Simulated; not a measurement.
# Al3BSb4: from a guess to a relaxed structure

Aim: relax a trial structure of Al3BSb4 and see where it ends.

Program: an electronic-structure code. Level of theory: DFT PBE, scalar-relativistic, plane waves, PAW. These are calculated values, not measurements.

### Step 1. Starting point

It takes space group P-4m2 (No. 115, tetragonal). The conventional cell has a = 3.955 Å, b = 3.955 Å, c = 11.186 Å, α = 90.00°, β = 90.00°, γ = 90.00°. Al (site symmetry 2mm) is surrounded by 4 Sb at 2.42 Å. Al (site symmetry -4m2) is surrounded by 4 Sb at 2.42 Å. B (site symmetry -4m2) is surrounded by 4 Sb at 2.42 Å. Sb (site symmetry 2mm) has 4 Al at 2.42 Å as nearest neighbours. Sb (site symmetry 2mm) is surrounded by 2 Al at 2.42 Å and 2 B at 2.42 Å.

As a file:

```cif
data_structure
_symmetry_space_group_name_H-M 'P-4m2'
_symmetry_Int_Tables_number 115
_cell_length_a 3.9549
_cell_length_b 3.9549
_cell_length_c 11.1860
_cell_angle_alpha 90.000
_cell_angle_beta 90.000
_cell_angle_gamma 90.000
_cell_volume 174.96
loop_
_atom_site_label
_atom_site_type_symbol
_atom_site_symmetry_multiplicity
_atom_site_Wyckoff_symbol
_atom_site_fract_x
_atom_site_fract_y
_atom_site_fract_z
_atom_site_occupancy
Al1 Al 2 e 0.00000 0.00000 0.75000 1
Al2 Al 1 c 0.50000 0.50000 0.50000 1
B1 B 1 b 0.50000 0.50000 0.00000 1
Sb1 Sb 2 g 0.50000 0.00000 0.62500 1
Sb2 Sb 2 g 0.00000 0.50000 0.87500 1
```

The start is an ordering of an alloy on its end members' structure types: elements ordered on the sites of the AlSb type, B/Al on Al (P-4m2, No. 115).

### Step 2. Probe: one point on a coarse mesh

input.yaml reads:

```yaml
crystal:
  lattice:
    - [3.9548544, 0.0, 0.0]
    - [0.0, 3.9548544, 0.0]
    - [0.0, 0.0, 11.18601747]
  atoms:
    - { symbol: Al, position: [0.0, 0.0, 0.75] }
    - { symbol: Al, position: [0.0, 0.0, 0.25] }
    - { symbol: Al, position: [0.5, 0.5, 0.5] }
    - { symbol: B, position: [0.5, 0.5, 0.0] }
    - { symbol: Sb, position: [0.5, 0.0, 0.625] }
    - { symbol: Sb, position: [0.0, 0.5, 0.875] }
    - { symbol: Sb, position: [0.5, 0.0, 0.125] }
    - { symbol: Sb, position: [0.0, 0.5, 0.375] }
basis:
  ecutwfc: 420
kpoints:
  mp_grid: { grid: [4, 4, 2] }
hamiltonian:
  xc: pbe
scf:
  occupations: { method: gaussian, width: 0.1 }
  lower_state_search: "off"
output:
  forces: true
  stress: true
  eigenvalues: true
```

The run is started by

```
> dft run input.yaml --threads 1 --pin off --max-ram 2560MiB --backend cpu --events-out ev --progress --plain --runs-dir out
```

Log (excerpt; [...] marks lines left out):

```text
[...]
SCF converged after 8 iterations
Free energy (F): -27702.264813 eV
[...]
E sigma→0 (E₀):  -27702.264801 eV
Entropy (-TS):   -0.000025 eV (-0.003 meV/atom)
Fermi energy:    9.659042 eV
[...]
--- Forces (eV/Å), atoms counted from 1 ---
  atom   1  Al     0.00000000     0.00000000     0.20257915
  atom   2  Al     0.00000000     0.00000000    -0.20257915
  atom   3  Al    -0.00000000     0.00000000     0.00000000
  atom   4  B      0.00000000     0.00000000     0.00000000
  atom   5  Sb     0.00000000     0.00000000     0.05164959
  atom   6  Sb     0.00000000     0.00000000     3.66499421
  atom   7  Sb    -0.00000000     0.00000000    -3.66499421
  atom   8  Sb    -0.00000000     0.00000000    -0.05164959
[...]
--- Stress (GPa, compression-positive) ---
       21.990532       0.000000      -0.000000
        0.000000      21.990532       0.000000
       -0.000000       0.000000      20.111038
  P = ⅓ Tr σ = 21.3640 GPa (213.640 kbar)
--- Band table (eV; the first three rows and the last of 12) ---
[...]
```

It took 5.9 s on 1 thread of Intel Xeon Platinum 8488C (Sapphire Rapids), shared host; peak memory 0.43 GiB.

From the probe: pressure 21.4 GPa, largest force 3.66 eV/Å, gap on this mesh 0.46 eV. A cheap, loose relaxation comes first.

(Part 1 of 3 ends here.)
